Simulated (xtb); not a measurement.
# C3H10NSi+ (SMILES C=[N+](C)[SiH2]C): GFN1-xTB

Aim: the energy change on altering one bond length of C3H10NSi+ at GFN1-xTB, from 2 runs. 

The results are computed with xtb 6.7.1.

3 further runs of the same task are left out: 3 set aside as unsound or not needed.

### Step 1. The system as given

The species is C3H10NSi+ (15 atoms), meant as a singlet with charge +1. As SMILES, `C=[N+](C)[SiH2]C`. Geometry: relaxed at GFN2-xTB. This is one conformer, not always the lowest.

Bond lengths: C1–N2 1.262 Å, N2–C3 1.433 Å, N2–Si4 1.898 Å, Si4–C5 1.886 Å, C1–H6 1.079 Å, C1–H7 1.084 Å, C3–H8 1.090 Å, C3–H9 1.091 Å, C3–H10 1.090 Å, Si4–H11 1.457 Å, Si4–H12 1.457 Å, C5–H13 1.090 Å, C5–H14 1.088 Å, C5–H15 1.090 Å. Some angles: C1–N2–C3 121.3°, C1–N2–Si4 122.0°, C3–N2–Si4 116.6°, N2–Si4–C5 102.4°, N2–C1–H6 120.0°, N2–C1–H7 122.1°, N2–C3–H8 109.3°, N2–C3–H9 109.0°, N2–C3–H10 112.0°, N2–Si4–H11 100.3°.

### Step 2. Energy and forces at GFN1-xTB

Input file xcontrol:

```
$chrg 1
$spin 0
$end
```

Input file mol.xyz:

```xyz
15

C     -0.32841     1.10731     1.47338
N      0.16417     0.15180     0.81272
C      1.56232    -0.15417     0.87427
Si    -0.88840    -0.91313    -0.35334
C     -0.71940    -0.00452    -1.99691
H     -1.38610     1.31499     1.41624
H      0.27904     1.74046     2.11032
H      1.96918    -0.18676    -0.13638
H      1.69065    -1.14538     1.31176
H      2.11464     0.57372     1.46844
H     -0.19838    -2.19051    -0.23228
H     -2.18432    -0.83854     0.30893
H      0.31047     0.03275    -2.35104
H     -1.29962    -0.50831    -2.76670
H     -1.08588     1.02029    -1.93942
```

The run is started by

```sh
$ xtb --gfn 1 --input xcontrol --json --grad -- mol.xyz > mol.out 2> xtb.err
```

Standard output:

```text
* xtb version 6.7.1
[...]
          :  # basis functions                  46          :
[...]
          :  # electrons                        30          :
[...]
          :  Hamiltonian                  GFN1-xTB          :
[...]
          :  net charge                          1          :
          :  unpaired electrons                  0          :
[...]
   *** convergence criteria satisfied after 11 iterations ***
[...]
         ::                     SUMMARY                     ::
         :::::::::::::::::::::::::::::::::::::::::::::::::::::
         :: total energy             -16.333276728262 Eh    ::
         :: gradient norm              0.034859322444 Eh/a0 ::
         :: HOMO-LUMO gap              3.166820400670 eV    ::
         ::.................................................::
         :: SCC energy               -16.552718719611 Eh    ::
         :: -> electrostatic           0.099265262642 Eh    ::
         :: repulsion energy           0.224925783880 Eh    ::
         :: dispersion energy         -0.005483792531 Eh    ::
         :: halogen bond corr.         0.000000000000 Eh    ::
         :: add. restraining           0.000000000000 Eh    ::
         :: total charge               1.000000000000 e     ::
         :::::::::::::::::::::::::::::::::::::::::::::::::::::
[...]
        15        2.0000           -0.6188474             -16.8397 (HOMO)
        16                         -0.5024689             -13.6729 (LUMO)
[...]
     #   Z sym  total        # sym  WBO       # sym  WBO       # sym  WBO
 ---------------------------------------------------------------------------
     1   6 C    3.908 --     2 N    1.820     7 H    0.964     6 H    0.963
     2   7 N    3.532 --     1 C    1.820     3 C    0.953     4 Si   0.724
     3   6 C    3.932 --    10 H    0.977     8 H    0.959     9 H    0.957
                             2 N    0.953
     4  14 Si   4.024 --     5 C    1.133    11 H    0.917    12 H    0.916
                             2 N    0.724
     5   6 C    3.972 --     4 Si   1.133    15 H    0.917    13 H    0.916
                            14 H    0.914
     6   1 H    0.998 --     1 C    0.963
     7   1 H    0.994 --     1 C    0.964
     8   1 H    0.997 --     3 C    0.959
     9   1 H    0.996 --     3 C    0.957
    10   1 H    0.993 --     3 C    0.977
[...]
          | TOTAL ENERGY              -16.333276728262 Eh   |
          | GRADIENT NORM               0.034859322444 Eh/α |
          | HOMO-LUMO GAP               3.166820400670 eV   |
           -------------------------------------------------
[...]
```

Standard error:

```text
normal termination of xtb
```

It took 0.038 s on 1 thread of Intel Xeon Platinum 8488C (Sapphire Rapids), shared host.

### Step 3. The distorted shape

Input file struc.xyz:

```xyz
15

C     -0.843309     1.088676     1.650433
N     -0.350729     0.133166     0.989773
C      1.047421    -0.172804     1.051323
Si    -1.403299    -0.931764    -0.176287
C     -1.234299    -0.023154    -1.819857
H     -1.900999     1.296356     1.593293
H     -0.235859     1.721826     2.287373
H      1.454281    -0.205394     0.040673
H      1.175751    -1.164014     1.488813
H      1.599741     0.555086     1.645493
H     -0.713279    -2.209144    -0.055227
H     -2.699219    -0.857174     0.485983
H      0.310470     0.032750    -2.351040
H     -1.814519    -0.526944    -2.589647
H     -1.600779     1.001656    -1.762367
```

The run is started by

```sh
$ xtb struc.xyz --gfn 1 --chrg 1 --grad -P 1 > struc.out 2> xtb.err
```

Standard output:

```text
* xtb version 6.7.1
[...]
          :  # basis functions                  46          :
[...]
          :  # electrons                        30          :
[...]
          :  Hamiltonian                  GFN1-xTB          :
[...]
          :  net charge                          1          :
          :  unpaired electrons                  0          :
[...]
   *** convergence criteria satisfied after 11 iterations ***
[...]
         ::                     SUMMARY                     ::
         :::::::::::::::::::::::::::::::::::::::::::::::::::::
         :: total energy             -16.265675986480 Eh    ::
         :: gradient norm              0.109299273078 Eh/a0 ::
         :: HOMO-LUMO gap              3.164955019758 eV    ::
         ::.................................................::
         :: SCC energy               -16.468294423863 Eh    ::
         :: -> electrostatic           0.097899344970 Eh    ::
         :: repulsion energy           0.208484499532 Eh    ::
         :: dispersion energy         -0.005866062149 Eh    ::
         :: halogen bond corr.         0.000000000000 Eh    ::
         :: add. restraining           0.000000000000 Eh    ::
         :: total charge               1.000000000000 e     ::
         :::::::::::::::::::::::::::::::::::::::::::::::::::::
[...]
        15        2.0000           -0.6168154             -16.7844 (HOMO)
        16                         -0.5005054             -13.6194 (LUMO)
[...]
     #   Z sym  total        # sym  WBO       # sym  WBO       # sym  WBO
 ---------------------------------------------------------------------------
     1   6 C    3.909 --     2 N    1.823     7 H    0.965     6 H    0.963
     2   7 N    3.531 --     1 C    1.823     3 C    0.954     4 Si   0.719
     3   6 C    3.933 --    10 H    0.978     8 H    0.959     9 H    0.957
                             2 N    0.954
     4  14 Si   4.077 --     5 C    1.156    11 H    0.918    12 H    0.914
                             2 N    0.719    13 H    0.118
     5   6 C    3.960 --     4 Si   1.156    15 H    0.927    14 H    0.925
                            13 H    0.859
     6   1 H    0.999 --     1 C    0.963
     7   1 H    0.995 --     1 C    0.965
     8   1 H    1.002 --     3 C    0.959
     9   1 H    0.996 --     3 C    0.957
    10   1 H    0.994 --     3 C    0.978
[...]
          | TOTAL ENERGY              -16.265675986480 Eh   |
          | GRADIENT NORM               0.109299273078 Eh/α |
          | HOMO-LUMO GAP               3.164955019758 eV   |
           -------------------------------------------------
[...]
```

Standard error:

```text
normal termination of xtb
```

Wall time 0.043 s (1 thread of Intel Xeon Platinum 8488C (Sapphire Rapids), shared host).

### Step 4. What came out

At GFN1-xTB:

| quantity | value |
| --- | --- |
| first shape: total energy | -16.33328 Eh |
| first shape: HOMO energy | -16.84 eV |
| first shape: LUMO energy | -13.67 eV |
| first shape: HOMO–LUMO gap | 3.17 eV |
| first shape: dispersion energy | -14.40 kJ/mol |
| first shape: largest force on an atom | 0.923 eV/Å |
| distorted shape: total energy | -16.26568 Eh |
| distorted shape: HOMO energy | -16.78 eV |
| distorted shape: LUMO energy | -13.62 eV |
| distorted shape: HOMO–LUMO gap | 3.17 eV |
| distorted shape: dispersion energy | -15.40 kJ/mol |
| distorted shape: largest force on an atom | 4.365 eV/Å |
| energy change with the C5–H13 bond stretched from 1.090 to 1.635 Å | 1.840 eV |

In words: With the C5–H13 bond stretched from 1.090 to 1.635 Å the energy rises by 1.84 eV (177 kJ/mol). The first shape isn't relaxed at this level, so the change isn't measured from a minimum. The largest force (first shape) is 0.92 eV/Å: the shape isn't a stationary point for this species at this level. Mulliken charges (first shape) run from -0.19 on C5 to +0.44 on Si4. Mulliken charges (distorted shape) run from -0.15 on C5 to +0.42 on Si4.
